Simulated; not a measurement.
**ZrSiH₃+ (singlet): the correlation ladder, def2-SVP**

One table from this session's results is given with a row withheld; the runs are named, their logs left out.

Program: an electronic-structure code, Gaussian basis. Level of theory: def2-SVP, core rule «outside noble gas», up to 9 orbitals frozen. These are calculated values, not measurements.

To be run: UHF; CCSD(T) on RHF; CCSD(T) on UHF; CISD; CCSDT(Q) on RHF; CCSDT(Q) on UHF; CASSCF and MRCISD+Q, 8 electrons in 8 orbitals; CASSCF and NEVPT2, 8 electrons in 8 orbitals.

23 further runs of the same task are left out: 9 that didn't finish, 14 set aside as unsound or not needed.

**The geometry**

The geometry is a PBE0/def2-TZVP stationary point (not a proven minimum) of the parent state, kept for this charge and spin. No spin-orbit coupling is included. Elements past krypton take def2 core potentials.

5 atoms, charge 1, spin multiplicity 1.

Atoms are counted from 1 here; the program's logs count them from 0.

Bond lengths: Zr1–Si2 2.696 Å, Si2–H3 1.502 Å, Si2–H4 1.499 Å, Si2–H5 1.499 Å. Angles: Zr1–Si2–H3 108.5°, Zr1–Si2–H4 115.3°, Zr1–Si2–H5 115.3°, H3–Si2–H4 105.6°, H3–Si2–H5 105.6°, H4–Si2–H5 105.6°.

The first run:

in.yaml reads:

```yaml
crystal:
  periodic: [false, false, false]
  atoms:
    - {symbol: Zr, position_ang: [0.000228, 0.000000, 0.700135]}
    - {symbol: Si, position_ang: [0.003895, 0.000000, -1.996032]}
    - {symbol: H, position_ang: [-1.420000, 0.000000, -2.475091]}
    - {symbol: H, position_ang: [0.645437, 1.194272, -2.636447]}
    - {symbol: H, position_ang: [0.645437, -1.194272, -2.636447]}
basis:
  gaussian: {orbitals: def2-SVP}
total_charge: 1
magnetization: {spin_polarized: true, initial_magnetization: 0}
hamiltonian: {xc: hf}
output: {orbitals: {seedname: orbitals}}
```

The run is started by

```
$ dft run in.yaml --threads 1 --pin off --events-out ev --progress --plain --max-ram 2393MiB
```

Steps of the session up to this table: UHF; CCSD(T) on RHF; CCSD(T) on UHF; CISD; CCSDT(Q) on RHF; CCSDT(Q) on UHF; CASSCF and MRCISD+Q, 8 electrons in 8 orbitals; CASSCF and NEVPT2, 8 electrons in 8 orbitals.

One of the session's tables, all rows but one given; the rest of the session is left out.

It belongs to the step «Misses and costs». 

| method | from RCCSDT(Q) (kJ/mol) |
| --- | --- |
| RHF | +557.9 |
| UHF | +444.5 |
| RMP2 | +174.8 |
| UMP2 | +91.4 |
| CISD | +125.3 |
| RCCSD | +36.6 |
| UCCSD | ? |
| RCCSD(T) | +7.8 |
| UCCSD(T) | -23.6 |
| RCCSDT | +2.7 |
| UCCSDT | -29.2 |
| RCCSDT(Q) | 0 |
| UCCSDT(Q) | -30.2 |
| CASSCF frontier | +370.2 |
| NEVPT2 frontier | +130.4 |
| MRCISD frontier | +48.2 |
| MRCISD+Q frontier | +18.0 |

**Question.** Estimate the row for UCCSD.

**Answer.** from RCCSDT(Q) (kJ/mol): -8.1. In the column «from RCCSDT(Q) (kJ/mol)» it lies between UCCSD(T) (-23.6) and RCCSDT(Q) (0).

The program flags UCCSD(T), UCCSDT(Q) as in doubt (see the logs), so those rows may rest on another solution; read them beside their warnings.

Limits of these values: The determinant is far from a pure spin state, so its energy mixes those of several spin states (harmless only where they are near-degenerate, as at dissociation). The program flags UCCSD(T), UCCSDT(Q) as in doubt, so those rows may rest on another solution; read them beside their warnings. Warnings: restricted reference is unstable; spin contamination; coupled cluster took another determinant than the lowest; large T1 diagnostic. Restricted and unrestricted rows rest on different reference determinants; where their highest levels disagree by more than a few hundredths of an eV, they describe different states and don't form one ladder. Warnings in the runs' records: large orbital response.

Run times: 8 timed runs behind this (inputs of 5 atoms) took 6 s to 9 min of wall time each (median 39 s), on one thread of Arm Neoverse V2. Among them: CCSD(T)/def2-SVP (2 runs), 31 to 83 s each; CCSDT(Q)/def2-SVP (2 runs), 52 s to 9 min each. This isn't a like-for-like benchmark. The hosts were shared, and the program was a development build.
